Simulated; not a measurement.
# AgBr: stress in a strained cell

Aim: deform AgBr (zz strain of +3 %) and compute stress, forces and field gradients with LAPW, PAW and all-electron datasets made for the crystal.

Program: an electronic-structure code. Level of theory: DFT PBE, scalar-relativistic. These are calculated values, not measurements.

**1. Starting point**

Symmetry: Fm-3m, No. 225, cubic system. The conventional cell has a = 5.772 Å, b = 5.772 Å, c = 5.772 Å, α = 90.00°, β = 90.00°, γ = 90.00°. Ag (site symmetry m-3m) is surrounded by 6 Br at 2.89 Å. Br (site symmetry m-3m) is surrounded by 6 Ag at 2.89 Å.

Coordinates:

```
Ag Br
1.0
     0.00000    2.88605    2.88605
     2.88605    0.00000    2.88605
     2.88605    2.88605    0.00000
Ag Br
1 1
Direct
  0.50000 0.50000 0.50000
  0.00000 0.00000 0.00000
```

Atoms are numbered in the order of the input: Ag1, Br2.

**2. After the deformation**

Space group Fm-3m before, I4/mmm after.

**3. All-electron LAPW**

input.yaml

```yaml
crystal:
  lattice:
    - [0.0, 2.88605, 2.9726315]
    - [2.88605, 0.0, 2.9726315]
    - [2.88605, 2.88605, 0.0]
  atoms:
    - { symbol: Ag, position: [0.5, 0.5, 0.5] }
    - { symbol: Br, position: [0.0, 0.0, 0.0] }
kpoints:
  mp_grid: { grid: [7, 7, 7] }
  band_path:
    path:
      - [0.0, 0.0, 0.0]
      - [0.0, 0.5, 0.5]
      - [0.25, 0.75, 0.5]
      - [0.0, 0.5, 0.0]
      - [0.0, 0.0, 0.0]
      - [0.5, 0.5, 0.0]
      - [0.3678244886, 0.6321755114, 0.0]
      - [-0.3678244886, 0.3678244886, 0.0]
      - [0.0, 0.0, 0.0]
    npoints: 5
scf:
  occupations: { method: fermi_dirac, width: 0.03 }
hamiltonian:
  xc: pbe
  pseudopotentials: { kind: all_electron, lapw: { basis_error: 0.0005 } }
output:
  forces: true
  stress: true
  eigenvalues: true
```

Launch:

```console
$ dft run input.yaml --threads 1 --pin off --max-ram 3072MiB --backend cpu --events-out ev --progress --plain --runs-dir out
```

**4. PAW with frozen cores**

input.yaml

```yaml
crystal:
  lattice:
    - [0.0, 2.88605, 2.9726315]
    - [2.88605, 0.0, 2.9726315]
    - [2.88605, 2.88605, 0.0]
  atoms:
    - { symbol: Ag, position: [0.5, 0.5, 0.5] }
    - { symbol: Br, position: [0.0, 0.0, 0.0] }
kpoints:
  mp_grid: { grid: [7, 7, 7] }
scf:
  occupations: { method: fermi_dirac, width: 0.03 }
hamiltonian:
  xc: pbe
  pseudopotentials: { kind: paw }
output:
  forces: true
  stress: true
  eigenvalues: true
  efg: { contact_densities: true }
```

**5. Datasets made for this crystal**

Edit input.yaml of step 4 so:

```diff
@@ -14,3 +14,3 @@
   xc: pbe
-  pseudopotentials: { kind: paw }
+  pseudopotentials: { kind: all_electron, datasets: crystal }
 output:
```

(Steps that only read results are left out.)

What does the calculation give? Wanted: pressure; largest shear or deviatoric stress.

The runs gave:

```
                                 quantity                                           value
                                 pressure  LAPW 0.31, PAW 0.31, crystal datasets 0.31 GPa
largest shear or deviatoric stress (LAPW)                                        0.44 GPa
```

The largest part of the stress beyond the pressure is 0.44 GPa in size, in the zz component; the atoms are carried along and not relaxed. No run of the undeformed cell stands beside it, so the pressure holds what the given cell had before the change. PAW: stress within 0.01 GPa of LAPW. Crystal datasets: stress within 0.01 GPa of LAPW.

Time and hardware: 3 timed runs behind this (inputs of 2 atoms) needed 1.9 to 7.4 s of wall time each, on one thread of Intel Xeon 6975P-C (Granite Rapids). The hosts were shared with other jobs. The program was a development build.
